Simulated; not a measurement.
# MgTlF3: what a guessed cell relaxes into, part 4 of 4

Where does this trial cell of MgTlF3 go when cell and atoms are let free?

DFT PBE+D3(BJ), scalar-relativistic, plane waves, PAW.

**5. Full relaxation**

The end of the coarse run is made exact in the group found at a tolerance of 0.06 Å and reduced to its primitive cell.

The input, input.yaml:

```yaml
crystal:
  lattice:
    - [3.4628227915, 0.0, 0.0]
    - [-1.7314113957, 2.9988925062, 0.0]
    - [0.0, 0.0, 7.1210180657]
  atoms:
    - { symbol: Mg, position: [0.0, 0.0, 0.6491219826] }
    - { symbol: Tl, position: [0.6666666667, 0.3333333333, 0.159968006] }
    - { symbol: F, position: [0.0, 0.0, 0.940227541] }
    - { symbol: F, position: [0.3333333333, 0.6666666667, 0.4814873582] }
    - { symbol: F, position: [0.6666666667, 0.3333333333, 0.7012396022] }
basis:
  ecutwfc: 420
kpoints:
  mp_grid: { grid: [6, 6, 4] }
hamiltonian:
  xc: pbe
  dispersion: d3bj
scf:
  occupations: { method: gaussian, width: 0.02 }
output:
  forces: true
  stress: true
  eigenvalues: true
  write_density: true
  write_potential: true
  elf: true
  volumetric_format: npy
relax:
  adjacent_minimum: "off"
  f_tol: 0.01
  max_steps: 80
  cell: { stress_tol: 0.05 }
```

Command:

```sh
> dft run input.yaml --threads 1 --pin off --max-ram 2560MiB --backend cpu --events-out ev --progress --plain --runs-dir out
```

The program printed:

```text
Warning: RAYON_NUM_THREADS=1 ignored (pool sized by the plan → 1); use --threads N
Engine: dft, aarch64-unknown-linux-gnu
Pseudopotentials: kind: paw
Pseudopotential: Mg, paw, valence charge 10, recommended cutoff 420 eV (normal), Mg.paw
Pseudopotential: Tl, paw, valence charge 13, recommended cutoff 420 eV (normal), Tl.paw
Pseudopotential: F, paw, valence charge 7, recommended cutoff 420 eV (normal), F.paw
Functional definition: PBE
  parameter kappa = 0.804
  parameter beta = 0.06672455060314922
  exchange = pbe_x(kappa = kappa, mu = beta*pi^2/3)
  correlation = pbe_c(beta = beta)
Crystal: 5 atoms, lattice volume = 73.949 Å³
Basis set: ecut = 420 eV, 1433 PW (Γ), exchange–correlation on 48×48×96 points (8 copies of the dense FFT grid, shifted against one another)
Bands: 27, of which v1, the nominal top of the filled ones, is band 22 counted from 1 (21 counted from 0)
Symmetry: 6 space group operations
Space group: P3m1 (ITA 156), of the structure as read, at distance tolerance 4.2e-5 Å
k-points: 24 of 144 (time reversal used)
Non-local potential: Mg, projectors of the file, l = 0: 3, l = 1: 2, l = 2: 1
Non-local potential: Tl, projectors of the file, l = 0: 2, l = 1: 2, l = 2: 2, l = 3: 1
Non-local potential: F, projectors of the file, l = 0: 2, l = 1: 2, l = 2: 1
PAW form: soft (Blöchl's): semilocal exchange-correlation on the pseudo side does not see the compensation charge
PAW one-centre angular grid: Mg, 110 points (default); XC on 64 Gauss nodes
PAW one-centre angular grid: Tl, 590 points (default); XC on 64 Gauss nodes
PAW one-centre angular grid: F, 110 points (default); XC on 64 Gauss nodes
Initial density: superposition of atomic densities (neutral atoms: chi_scale 0, normalization atom), corrected by the library's trained network
Initial wavefunctions: pseudopotential atomic-orbital guess
Functional: x = pbe(κ = 0.804, μ = 0.2195149727645171), c = pbe(β = 0.06672455060314922)
SCF iter   1: F=—  HF=-15798.579325 eV  |F-HF|=—  |Δ(HF+E_count)|=         —  Δρ=2.09e-3  dr2=2.81e-3  ethr=1.77e-3  ⟨swp⟩=7.1  Hψ=3043  notcnv=0
preconditioner: auto → Resta (q_TF=auto, 2.502 Å⁻¹)  ε∞=3.8  [insulator: Δε(μ)=2.541 eV  Ē_g=15.368 eV  σ=0.020 eV  W_gap=1.00  n_scr=22 (ndim 8)  ℏωp=25.9 eV  f_vac=0.065  D(μ)=0.00/eV (n_scr^D=0)  ε∞_Penn≈3.8]
SCF iter   2: F=—  HF=-15798.579321 eV  |F-HF|=—  |Δ(HF+E_count)|=   4.41e-6  Δρ=1.16e-3  dr2=6.15e-4  ethr=6.39e-6  ⟨swp⟩=2.1  Hψ=1425  notcnv=0  defer=23
SCF iter   3: F=—  HF=-15798.579418 eV  |F-HF|=—  |Δ(HF+E_count)|=   9.74e-5  Δρ=5.20e-4  dr2=2.02e-4  ethr=1.40e-6  ⟨swp⟩=2.0  Hψ=1039  notcnv=0  defer=24
SCF iter   4: F=—  HF=-15798.579447 eV  |F-HF|=—  |Δ(HF+E_count)|=   2.91e-5  Δρ=1.34e-4  dr2=9.17e-6  ethr=4.60e-7  ⟨swp⟩=2.0  Hψ=887  notcnv=0  defer=23
SCF iter   5: F=—  HF=-15798.579288 eV  |F-HF|=—  |Δ(HF+E_count)|=   1.60e-4  Δρ=6.33e-5  dr2=1.61e-6  ethr=2.08e-8  ⟨swp⟩=2.0  Hψ=1152  notcnv=0  defer=23
SCF iter   6: F=—  HF=-15798.579289 eV  |F-HF|=—  |Δ(HF+E_count)|=   8.35e-7  Δρ=1.67e-5  dr2=1.66e-7  ethr=3.66e-9  ⟨swp⟩=2.0  Hψ=1054  notcnv=0  defer=23
SCF iter   7: F=-15798.579289 eV  HF=-15798.579289 eV  |F-HF|=3.31e-8  |Δ(HF+E_count)|=   1.97e-7  Δρ=5.20e-6  dr2=2.18e-8  ethr=2.27e-10  ⟨swp⟩=12.9  Hψ=4689  notcnv=0
SCF 1 converged in 7 iterations: F = -15798.579289 eV  dr2 = 2.18e-8
relax step   1: F+E_penalty+E_count = -15798.57928874 eV  Δ(F+E_penalty+E_count) = +0.000e0 eV  max|allowed force component| = 8.456e-3 eV/Å  Δτ_max = 0.0000 Å  P = +0.019 GPa  Ω = 73.949 Å³  (7 SCF iters, dr2 threshold 1.00e-7 eV, accepted)
Initial density: handed on by an earlier stage of this run
Initial wavefunctions: pseudopotential atomic-orbital guess (no wavefunctions were taken with the density)
iter 1 solved again at ethr=1.29e-7 eV; its pass at ethr=3.10e-3 eV (dr2=5.66e-5 eV) is discarded
SCF iter   1: F=—  HF=-15798.579447 eV  |F-HF|=—  |Δ(HF+E_count)|=         —  Δρ=1.09e-5  dr2=4.00e-8  ethr=1.29e-7  ⟨swp⟩=3.4  Hψ=4545  notcnv=0
preconditioner: auto → Resta (q_TF=auto, 2.502 Å⁻¹)  ε∞=3.8  [insulator: Δε(μ)=2.526 eV  Ē_g=15.363 eV  σ=0.020 eV  W_gap=1.00  n_scr=22 (ndim 8)  ℏωp=25.9 eV  f_vac=0.066  D(μ)=0.00/eV (n_scr^D=0)  ε∞_Penn≈3.8]
SCF iter   2: F=—  HF=-15798.579289 eV  |F-HF|=—  |Δ(HF+E_count)|=   1.58e-4  Δρ=6.18e-6  dr2=1.65e-8  ethr=9.10e-11  ⟨swp⟩=3.0  Hψ=1669  notcnv=0
SCF iter   3: F=—  HF=-15798.579289 eV  |F-HF|=—  |Δ(HF+E_count)|=   1.16e-8  Δρ=3.45e-6  dr2=6.65e-9  ethr=3.75e-11  ⟨swp⟩=2.2  Hψ=846  notcnv=0
SCF iter   4: F=—  HF=-15798.579289 eV  |F-HF|=—  |Δ(HF+E_count)|=   1.46e-8  Δρ=1.75e-6  dr2=1.97e-9  ethr=1.51e-11  ⟨swp⟩=2.0  Hψ=1148  notcnv=0
SCF iter   5: F=—  HF=-15798.579289 eV  |F-HF|=—  |Δ(HF+E_count)|=   1.41e-9  Δρ=1.25e-6  dr2=3.15e-10  ethr=4.47e-12  ⟨swp⟩=2.0  Hψ=1063  notcnv=0
SCF iter   6: F=—  HF=-15798.579289 eV  |F-HF|=—  |Δ(HF+E_count)|=  4.22e-10  Δρ=7.08e-7  dr2=1.05e-10  ethr=1.00e-12  ⟨swp⟩=1.0  Hψ=649  notcnv=0
SCF iter   7: F=-15798.579289 eV  HF=-15798.579289 eV  |F-HF|=3.46e-11  |Δ(HF+E_count)|=  1.51e-10  Δρ=3.53e-7  dr2=2.80e-11  ethr=1.00e-12  ⟨swp⟩=5.2  Hψ=2837  notcnv=0
SCF 2 converged in 7 iterations: F = -15798.579289 eV  dr2 = 2.80e-11
relax step   2: F+E_penalty+E_count = -15798.57928875 eV  Δ(F+E_penalty+E_count) = -8.133e-9 eV  max|allowed force component| = 8.443e-3 eV/Å  Δτ_max = 0.0000 Å  P = +0.019 GPa  Ω = 73.949 Å³  stress off target by 3.48e-2 GPa  SCF on the basis re-selected at this cell (its energy is not comparable with the rows above)  (7 SCF iters)
basis re-selected at this cell: Δ(F+E_penalty+E_count) = -8.133e-9 eV, ΔP = +0.000 GPa vs the last step (what re-selecting the basis moved, of the pressure what is left beyond the Pulay correction that the steps carried, after the strain that the cell walked since its last selection, with what the two solves' SCF thresholds leave and, on support functions, any second-order correction that the steps lacked; it is no measure of the basis error at this ecutwfc). This SCF's stress stands 3.48e-2 GPa from its target on what of the cell is left free (relax.cell.stress_tol is 5.00e-2 GPa) and its largest allowed force component is 8.44e-3 eV/Å (relax.f_tol is 1.00e-2 eV/Å): within both
SCF converged after 7 iterations
Free energy (F): -15798.579289 eV
Harris-Foulkes:  -15798.579289 eV  (|F-HF|=3.46e-11)
Internal energy: -15798.579289 eV  (E = F + TS)
E sigma→0 (E₀):  -15798.579289 eV
Fermi energy:    6.368157 eV
--- Per-component energies (eV) ---
  E_band       = -437.257670
  E_kinetic    = 1031.287892
  E_local      = -4328.920424  (includes V_loc(G=0)·N_el)
  E_nonlocal   = 633.207924
  E_hartree    = 1606.721573
  E_xc         = -501.418803
  E_vxc        = -488.966757  (∫ρ·V_xc dr)
  E_paw        = -11057.025638  (= ΣΔE_a)
  E_vpaw       = -497.315691  (= ΣTr[D̂ρ^β])
  E_aug_tail   = 0.006303  (compensation charges beyond the density's cutoff)
  E_ewald      = -3181.645626
  E_disp       = -0.792490  (pairwise vdW)
  E_smearing   = -0.000000  (= −TS)
  E_closure    = 0.000000  (closes the sum)
  Σ components = -15798.579289   (vs F -15798.579289, Δ=0.00e0)
--- Forces (eV/Å), atoms counted from 1 ---
  atom   1  Mg     0.00000000     0.00000000    -0.00585340
  atom   2  Tl     0.00000000     0.00000000     0.00189576
  atom   3  F     -0.00000000    -0.00000000    -0.00846134
  atom   4  F      0.00000000     0.00000000     0.00766111
  atom   5  F     -0.00000000    -0.00000000     0.00466537
  max |Σ_I F_I| component: 9.25e-5 eV/Å
--- Stress (GPa, compression-positive) ---
        0.011695      -0.000000       0.000000
       -0.000000       0.011695      -0.000000
        0.000000      -0.000000       0.034815
  P = ⅓ Tr σ = 0.0194 GPa (0.194 kbar)
--- Band table (eV; the first three rows and the last of 24) ---
  k-point 0: bands = ["-68.1082", "-34.8885", "-34.8473", "-34.8473", "-16.7858", "-16.0284", "-15.5279", "-4.4022", "-4.3938", "-4.3938", "-3.9899", "-3.9899", "-0.7984", "1.6871", "1.7442", "1.7442", "2.9817", "2.9820", "2.9820", "3.1766", "3.1766", "3.3095", "9.5926", "11.5071", "15.9148", "16.7430", "16.7430"]
  k-point 1: bands = ["-68.1082", "-34.8885", "-34.8473", "-34.8473", "-16.7833", "-16.0348", "-15.5240", "-4.4032", "-4.3938", "-4.3938", "-3.9900", "-3.9900", "-0.7875", "1.7493", "1.7493", "1.7623", "2.4739", "2.9475", "2.9475", "3.2057", "3.2057", "3.8530", "9.0419", "12.2696", "15.2226", "16.7059", "16.7059"]
  k-point 2: bands = ["-68.1082", "-34.8885", "-34.8473", "-34.8473", "-16.7808", "-16.0411", "-15.5201", "-4.4042", "-4.3938", "-4.3938", "-3.9900", "-3.9900", "-0.7764", "1.7546", "1.7546", "1.9620", "2.0685", "2.9193", "2.9193", "3.2288", "3.2288", "4.1832", "8.6197", "13.1938", "14.3137", "16.6704", "16.6704"]
  k-point 23: bands = ["-68.1074", "-34.8864", "-34.8616", "-34.8559", "-16.3767", "-16.0232", "-15.6418", "-4.2206", "-4.2198", "-4.2011", "-4.1064", "-3.9849", "0.5659", "0.7897", "0.8115", "2.0748", "2.2267", "2.5547", "2.9186", "3.1691", "3.2439", "5.1049", "9.0785", "9.4333", "12.9212", "14.6061", "15.2622"]
--- Relaxed structure (1 steps of the walk, 1 accepted, 1 SCFs on fresh bases) ---
  F+E_penalty+E_count = -15798.57928875 eV   max|allowed force component| = 8.443e-3 eV/Å   (the final SCF, on the basis selected at the relaxed cell)
  cell:  # Å, volume = 73.9492 Å³
    - [3.4628227914753213, -2.886742565755504e-11, 0.0]
    - [-1.7314113957126607, 2.998892506235806, 0.0]
    - [0.0, 0.0, 7.1210180657]
  atoms:
    - { symbol: Mg, position: [-2.3684757860264052e-17, -1.4802973661453342e-17, 0.6491219826] }
    - { symbol: Tl, position: [0.6666666666666667, 0.33333333333333337, 0.15996800600000002] }
    - { symbol: F, position: [-2.3684757860264052e-17, -1.4802973661453342e-17, 0.9402275410000002] }
    - { symbol: F, position: [0.33333333333333337, 0.6666666666666669, 0.48148735820000005] }
    - { symbol: F, position: [0.6666666666666667, 0.33333333333333337, 0.7012396022000001] }
```

It took 20 s on 1 thread of Arm Neoverse N1, shared host; peak memory 0.36 GiB.

The steps of the relaxation:

```csv
step,E - E(step 1) (eV/cell),largest force component (eV/Å),pressure (GPa),volume (Å³)
1,0.0000,0.0085,0.02,73.95
2,0.0000,0.0084,0.02,73.95
```

Step 1 is the start. Step 2 repeats the geometry before it on a plane-wave basis chosen anew for that cell, so its energy need not be comparable with the rows above.

|  | before | after | change |
| --- | --- | --- | --- |
| a (Å) | 3.463 | 3.463 | 0.0 % |
| b (Å) | 3.463 | 3.463 | 0.0 % |
| c (Å) | 7.121 | 7.121 | 0.0 % |
| volume (Å³/atom) | 14.79 | 14.79 | 0.0 % |
| shortest distance (Å) | 2.033 | 2.033 | 0.0 % |
| space group (0.01 Å) | P3m1 | P3m1 | same |

The run keeps the 6 symmetry operations of the start, so it could not have lowered the symmetry.

Density in a lattice plane of the grid's cell (edges 3.46 and 7.12 Å, at 0.333 of the third edge), which holds Tl and F.

Ten even steps from ' ' (0.03 e/Å³) to '@' (13.65 e/Å³):
```
                        
                        
                        
                        
              --++--    
            ..**@@**..  
              --++--    
                        
                        
                        
                        
                        
                        
                        
              ......    
            ..--==--..  
            ::==**==::  
            ..::--::..  
                ..      
                        
```
Columns run along the first of these edges and rows up along the second, over one cell in 12 and 20 even steps from the bottom left corner. Atoms in the plane (fractional): Tl at (0.67, 0.16), F at (0.67, 0.70).

ELF in the same plane.

Values, 12 rows by 6 columns:
```
0.22 0.52 0.22 0.02 0.02 0.02
0.03 0.16 0.03 0.23 0.59 0.23
0.17 0.01 0.17 0.80 0.75 0.80
0.13 0.01 0.13 0.81 0.62 0.80
0.04 0.07 0.04 0.38 0.70 0.38
0.27 0.60 0.27 0.02 0.03 0.02
0.16 0.43 0.16 0.03 0.03 0.03
0.06 0.04 0.06 0.31 0.39 0.31
0.34 0.06 0.34 0.45 0.29 0.46
0.36 0.08 0.36 0.20 0.10 0.20
0.20 0.06 0.20 0.41 0.18 0.41
0.09 0.32 0.09 0.20 0.34 0.20
```
Columns run along the first of these edges and rows up along the second, over one cell in 6 and 12 even steps from the bottom left corner. Atoms in the plane (fractional): Tl at (0.67, 0.16), F at (0.67, 0.70).

Both are smooth fields of the valence electrons: close to the nuclei they are not physical.

Outside the cores ELF peaks at 0.83 in the shell around F, 0.5 Å from F.

**6. Changing settings: dr2_threshold 1.0e-06**

Changes to input.yaml since step 5:

```diff
@@ -20,14 +20,6 @@
   occupations: { method: gaussian, width: 0.02 }
+  convergence: { dr2_threshold: 1.0e-06 }
 output:
   forces: true
+  eigenvalues: true
   stress: true
-  eigenvalues: true
-  write_density: true
-  write_potential: true
-  elf: true
-  volumetric_format: npy
-relax:
-  adjacent_minimum: "off"
-  f_tol: 0.01
-  max_steps: 80
-  cell: { stress_tol: 0.05 }
```

Command:

```sh
> dft run input.yaml --threads 1 --pin off --max-ram 2560MiB --backend cpu --events-out ev --progress --plain --runs-dir out
```

The program printed, shortened:

```text
Warning: scf.convergence.dr2_threshold = 1e-6 eV is looser than this run's default, which is 1e-7 eV or tighter. The error in the forces grows as the threshold's square root, so leave the key out unless less accurate forces are enough
Warning: output.stress: scf.convergence.dr2_threshold = 1e-6 eV is looser than the 5e-10 eV advised for a printed stress (1e-10 eV for each atom of the cell: 5). What an SCF threshold leaves in a stress goes as its square root, and in the free energy as the threshold itself, and one [...]
Warning: RAYON_NUM_THREADS=1 ignored (pool sized by the plan → 1); use --threads N
[...]
Pseudopotentials: kind: paw
[...]
SCF converged after 6 iterations
Free energy (F): -15798.579289 eV
[...]
E sigma→0 (E₀):  -15798.579289 eV
Fermi energy:    6.368233 eV
[...]
--- Forces (eV/Å), atoms counted from 1 ---
  atom   1  Mg     0.00000000     0.00000000    -0.00558299
  atom   2  Tl     0.00000000     0.00000000     0.00183665
  atom   3  F      0.00000000    -0.00000000    -0.00850646
  atom   4  F      0.00000000     0.00000000     0.00775257
  atom   5  F      0.00000000    -0.00000000     0.00462697
[...]
--- Stress (GPa, compression-positive) ---
        0.011359      -0.000000       0.000000
       -0.000000       0.011359       0.000000
       -0.000000       0.000000       0.034108
  P = ⅓ Tr σ = 0.0189 GPa (0.189 kbar)
--- Band table (eV; the first three rows and the last of 24) ---
[... band rows left out ...]
[...]
```

Wall time 7.6 s (1 thread of Arm Neoverse N1, shared host); peak memory 0.34 GiB.

| run | ending | energy change | pressure (GPa) | gap (eV) | force (eV/Å) | cycles | time |
| --- | --- | --- | --- | --- | --- | --- | --- |
| step 5 | converged | 0 | 0.0 | 2.53 | 0.01 | - | 20 s |
| variant | converged | 0.0 meV/atom | 0.0 | 2.53 | 0.01 | 6 | 7.6 s |

With the changed convergence setting the energy agrees within 0.5 meV/atom.

**7. Results**

The summary covers parts 1 to 4. Changes of volume or cell count from the first structure of part 1.

| quantity | value |
| --- | --- |
| symmetry at the end (tolerance 0.02 Å) | space group P3m1 (No. 156) |
| conventional cell | a = 3.463 Å, b = 3.463 Å, c = 7.121 Å, α = 90.00°, β = 90.00°, γ = 120.00° |
| volume | 14.79 Å³/atom |
| energy over the elements (uncorrected; H, N, O, F and Cl as molecules) | -2.65 eV/atom |
| gap on the mesh | 2.53 eV |

The space group P3m1 (No. 156) is kept, and the volume per atom shrinks by 38.9 % from the first guess. A negative formation energy is needed for stability but isn't enough; other structures and compounds were not set against it here. No finished test with a distortion of lower symmetry is shown, so the end may be a saddle point. These runs have no spin-orbit coupling; with Tl it would split and shift bands. The log warns that the dispersion term switches its coefficients with the atoms' coordination near these geometries, so kinks or extra dips may come from it and not from the bonding.
